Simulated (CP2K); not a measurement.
# SnH2OF (SMILES [O][SnH2][F]) at PM3

Aim: the vertical electron affinity of SnH2OF at PM3, from 2 runs. 

Program for the calculation: CP2K 2026.2.

5 further runs of the same task are left out: 1 that didn't finish, 4 set aside as unsound or not needed.

## (1) The system as given

SnH2OF has 5 atoms, charge 0, and is taken as a doublet. As SMILES, `[O][SnH2][F]`. Geometry: a GFN2-xTB relaxation, a rough one for these elements and not checked as a minimum.

Bond lengths: O1–Sn2 1.774 Å, Sn2–F3 1.936 Å, Sn2–H4 1.701 Å, Sn2–H5 1.703 Å. Angles: O1–Sn2–F3 112.8°, O1–Sn2–H4 120.4°, O1–Sn2–H5 119.7°, F3–Sn2–H4 98.8°, F3–Sn2–H5 98.5°, H4–Sn2–H5 102.7°.

## (2) Energy and gradient at PM3

The input, gas.inp:

```
&GLOBAL
    PROJECT_NAME gas
    RUN_TYPE ENERGY_FORCE
    PRINT_LEVEL MEDIUM
&END GLOBAL

&FORCE_EVAL
    METHOD QUICKSTEP
    &DFT
        MULTIPLICITY 2
        SPIN_POLARIZED T
        &QS
            METHOD PM3
            EPS_DEFAULT 1.0E-10
            &SE
                &COULOMB
                    CUTOFF [angstrom] 50
                    RC_RANGE [angstrom] 0
                &END COULOMB
                &EXCHANGE
                    CUTOFF [angstrom] 50
                    RC_RANGE [angstrom] 0
                &END EXCHANGE
            &END SE
        &END QS
        &POISSON
            PERIODIC NONE
            POISSON_SOLVER ANALYTIC
        &END POISSON
        &SCF
            SCF_GUESS ATOMIC
            EPS_SCF 1.0E-06
            MAX_SCF 100
            ADDED_MOS 4
            &DIAGONALIZATION
                ALGORITHM STANDARD
            &END DIAGONALIZATION
            &MIXING
                METHOD DIRECT_P_MIXING
                ALPHA 0.4
            &END MIXING
        &END SCF
        &PRINT
            &MOMENTS
                PERIODIC F
                REFERENCE COM
                MAX_MOMENT 1
            &END MOMENTS
            &MO ON
                ENERGIES T
                OCCUPATION_NUMBERS T
                NDIGITS 6
                &EACH
                    QS_SCF 0
                &END EACH
                ADD_LAST NUMERIC
            &END MO
            &HIRSHFELD OFF
            &END HIRSHFELD
        &END PRINT
    &END DFT
    &SUBSYS
        &CELL
            ABC 10.5 10.3 11.1
            PERIODIC NONE
        &END CELL
        &COORD
            O      4.089705     6.151855     7.092925
            Sn     4.904125     5.645835     5.600945
            F      4.022475     6.301675     4.007075
            H      4.997545     3.998325     5.187135
            H      6.477525     6.206585     5.267645
        &END COORD
    &END SUBSYS
    &PRINT
        &FORCES ON
        &END FORCES
    &END PRINT
&END FORCE_EVAL
```

Run with:

```console
$ OMP_NUM_THREADS=1 cp2k.psmp gas.inp > gas.out
```

Log:

```text
CP2K| version string:                                       CP2K version 2026.2
 CP2K| Input file name                                                   gas.inp

 GLOBAL| Basis set file name                                           BASIS_SET
 GLOBAL| Potential file name                                           POTENTIAL
 GLOBAL| Coordinate file name                                      __STD_INPUT__
 GLOBAL| Method name                                                        CP2K
 GLOBAL| Project name                                                        gas
 GLOBAL| Run type                                                   ENERGY_FORCE
 GLOBAL| FFT library                                                       FFTW3
 GLOBAL| Diagonalization library                                       ScaLAPACK
 GLOBAL| Global print level                                               MEDIUM
 GLOBAL| Total number of message passing processes                             1
 GLOBAL| Number of threads for this process                                    1
 GLOBAL| CPU model name                                 Intel(R) Xeon(R) 6975P-C

 CELL| Volume [angstrom^3]:                                          1200.465000
 CELL| Vector a [angstrom]:      10.500     0.000     0.000   |a| =    10.500000
 CELL| Vector b [angstrom]:       0.000    10.300     0.000   |b| =    10.300000
 CELL| Vector c [angstrom]:       0.000     0.000    11.100   |c| =    11.100000
 CELL| Angle (b,c), alpha [degree]:                                    90.000000
 CELL| Angle (a,c), beta  [degree]:                                    90.000000
 CELL| Angle (a,b), gamma [degree]:                                    90.000000
 CELL| Numerically orthorhombic:                                             YES
 CELL| Periodicity                                                          NONE

 GENERATE|  Preliminary Number of Bonds generated:                             0
 GENERATE|  Achieved consistency in connectivity generation.

                                   2008 - 2015

 SEMIEMPIRICAL|                             Coulomb Integral cutoff/taper values
 SEMIEMPIRICAL| Cutoff [a.u.]                                             94.486
 SEMIEMPIRICAL| Taper  [a.u.]                                             94.486
 SEMIEMPIRICAL| Range  [a.u.]                                              0.000

 SEMIEMPIRICAL|                            Exchange Integral cutoff/taper values
 SEMIEMPIRICAL| Cutoff [a.u.]                                             94.486
 SEMIEMPIRICAL| Taper  [a.u.]                                             94.486
 SEMIEMPIRICAL| Range  [a.u.]                                              0.000

 ATOMIC KIND INFORMATION

  1. Atomic kind: O                                     Number of atoms:       1

     Orbital Basis Set                                             Oxygen_STO-6G

       Number of orbital shell sets:                                           2
       Number of orbital shells:                                               2
       Number of primitive Cartesian functions:                               12
       Number of Cartesian basis functions:                                    4
       Number of spherical basis functions:                                    4
       Norm type:                                                              2

     AE Potential information for                                         Oxygen
       Gaussian exponent of the core charge distribution:               3.753049
       Electronic configuration (s p d ...):                       2   4   0   0

  2. Atomic kind: Sn                                    Number of atoms:       1

     Orbital Basis Set                                                Tin_STO-6G

       Number of orbital shell sets:                                           2
       Number of orbital shells:                                               2
       Number of primitive Cartesian functions:                               12
       Number of Cartesian basis functions:                                    4
       Number of spherical basis functions:                                    4
       Norm type:                                                              2

     AE Potential information for                                            Tin
       Gaussian exponent of the core charge distribution:               1.005986
       Electronic configuration (s p d ...):                       2   2   0   0

  3. Atomic kind: F                                     Number of atoms:       1

     Orbital Basis Set                                           Fluorine_STO-6G

       Number of orbital shell sets:                                           2
       Number of orbital shells:                                               2
       Number of primitive Cartesian functions:                               12
       Number of Cartesian basis functions:                                    4
       Number of spherical basis functions:                                    4
       Norm type:                                                              2

     AE Potential information for                                       Fluorine
       Gaussian exponent of the core charge distribution:               3.858025
       Electronic configuration (s p d ...):                       2   5   0   0

  4. Atomic kind: H                                     Number of atoms:       2

     Orbital Basis Set                                           Hydrogen_STO-6G

[... 85 lines left out ...]
  Step     Update method      Time    Convergence         Total energy    Change
[... 39 lines left out ...]
  *** SCF run converged in    37 steps ***

  Core-core repulsion energy [eV]:                            711.30440384735891
  Core Hamiltonian energy [eV]:                             -1425.28440017310959
  Two-electron integral energy [eV]:                         -258.18228010922530
  Electronic energy [eV]:                                   -1554.37554022772224

  Total energy [eV]:                                         -843.07113638036333

  Atomic reference energy [eV]:                               842.94526768211608
  Heat of formation [kcal/mol]:                                -2.90260136644267

 MO| ALPHA EIGENVALUES AND OCCUPATION NUMBERS
 MO|
 MO|  Index      Eigenvalue [a.u.]        Eigenvalue [eV]             Occupation
 MO|      1              -1.258553             -34.246955               1.000000
 MO|      2              -0.755169             -20.549206               1.000000
 MO|      3              -0.646522             -17.592759               1.000000
[... 10 lines of this table left out ...]
 MO|     14               0.027335               0.743811               0.000000
 MO| Sum:                                                              10.000000
 MO| E(Fermi):           -0.455490 a.u.        -12.394522 eV
 MO| Band gap:            0.403532 a.u.         10.980677 eV

 MO| BETA EIGENVALUES AND OCCUPATION NUMBERS
 MO|
 MO|  Index      Eigenvalue [a.u.]        Eigenvalue [eV]             Occupation
 MO|      1              -1.240572             -33.757683               1.000000
 MO|      2              -0.756225             -20.577929               1.000000
 MO|      3              -0.640295             -17.423320               1.000000
[... 9 lines of this table left out ...]
 MO|     13               0.033177               0.902782               0.000000
 MO| Sum:                                                               9.000000
 MO| E(Fermi):           -0.455106 a.u.        -12.384072 eV
 MO| Band gap:            0.366737 a.u.          9.979421 eV

 POPULATION ANALYSIS

 # Atom  Element  Kind  Atomic population (alpha,beta)   Net charge  Spin moment
      1     O        1           3.679394     2.725139    -0.404532     0.954255
      2     Sn       2           1.316164     1.558579     1.125257    -0.242414
      3     F        3           3.695507     3.710320    -0.405827    -0.014812
      4     H        4           0.652992     0.504749    -0.157740     0.148243
      5     H        4           0.655943     0.501215    -0.157157     0.154728
 # Total charge and spin        10.000000     9.000000    -0.000000

 SE_DIPOLE| Dipole type                                             non-periodic
 SE_DIPOLE| Moment [a.u.]          -0.69417797       0.49655410      -0.41555884
 SE_DIPOLE| Moment [Debye]         -1.76442424       1.26211450      -1.05624511
 SE_DIPOLE| Derivative [a.u.]       0.00000000       0.00000000       0.00000000

 ENERGY| Total FORCE_EVAL ( QS ) energy [hartree]            -30.982295528395859

 FORCES| Atomic forces [hartree/bohr]
 FORCES|   Atom     x               y               z               |f|
 FORCES|      1 -7.87756466E-02  4.89047825E-02  1.41086174E-01   1.68827097E-01
 FORCES|      2  9.00258183E-02 -5.49347699E-02 -1.64797010E-01   1.95654111E-01
 FORCES|      3 -4.29076220E-03  2.44820629E-03  7.59544489E-03   9.06063670E-03
 FORCES|      4 -3.01169342E-03  2.41501176E-03  8.03200319E-03   8.91154613E-03
 FORCES|      5 -3.94771609E-03  1.16676926E-03  8.08338722E-03   9.07121612E-03
 FORCES| Sum    -4.16333634E-17  1.94289029E-16 -4.37150316E-16
 FORCES| Total atomic force                                       4.80189507E-16

 MEMORY| Estimated peak process memory [MiB]                                 187

 -------------------------------------------------------------------------------
 ----                             MULTIGRID INFO                            ----
 -------------------------------------------------------------------------------
 total grid count     :          1806              cutoff [a.u.]            1.00

 -------------------------------------------------------------------------------
 -                                                                             -
 -                                T I M I N G                                  -
 -                                                                             -
 -------------------------------------------------------------------------------
 SUBROUTINE                       CALLS  ASD         SELF TIME        TOTAL TIME
                                MAXIMUM       AVERAGE  MAXIMUM  AVERAGE  MAXIMUM
 CP2K                                 1  1.0    0.003    0.003    0.067    0.067
 qs_forces                            1  2.0    0.000    0.000    0.061    0.061
 qs_energies                          1  3.0    0.000    0.000    0.060    0.060
 scf_env_do_scf                       1  4.0    0.000    0.000    0.059    0.059
 scf_env_do_scf_inner_loop           37  5.0    0.001    0.001    0.059    0.059
 qs_scf_new_mos                      37  6.0    0.000    0.000    0.046    0.046
 calculate_dm_sparse                 74  7.0    0.000    0.000    0.028    0.028
 cp_dbcsr_plus_fm_fm_t               74  8.0    0.000    0.000    0.028    0.028
 dbcsr_multiply_generic              74  9.0    0.001    0.001    0.021    0.021
 make_m2s                           148 10.0    0.001    0.001    0.012    0.012
 qs_ks_update_qs_env                 37  6.0    0.000    0.000    0.010    0.010
 rebuild_ks_matrix                   38  6.9    0.000    0.000    0.010    0.010
 build_se_fock_matrix                38  7.9    0.000    0.000    0.010    0.010
 build_fock_matrix_coulomb           38  8.9    0.001    0.001    0.008    0.008
 dbcsr_complete_redistribute        222  9.3    0.003    0.003    0.008    0.008
 -------------------------------------------------------------------------------

 -------------------------------------------------------------------------------
```

Run time: 0.94 s. Hardware: 1 thread of Intel Xeon 6975P-C (Granite Rapids), shared host; peak memory 0.18 GiB.

(Continued in part 2 of 2.)
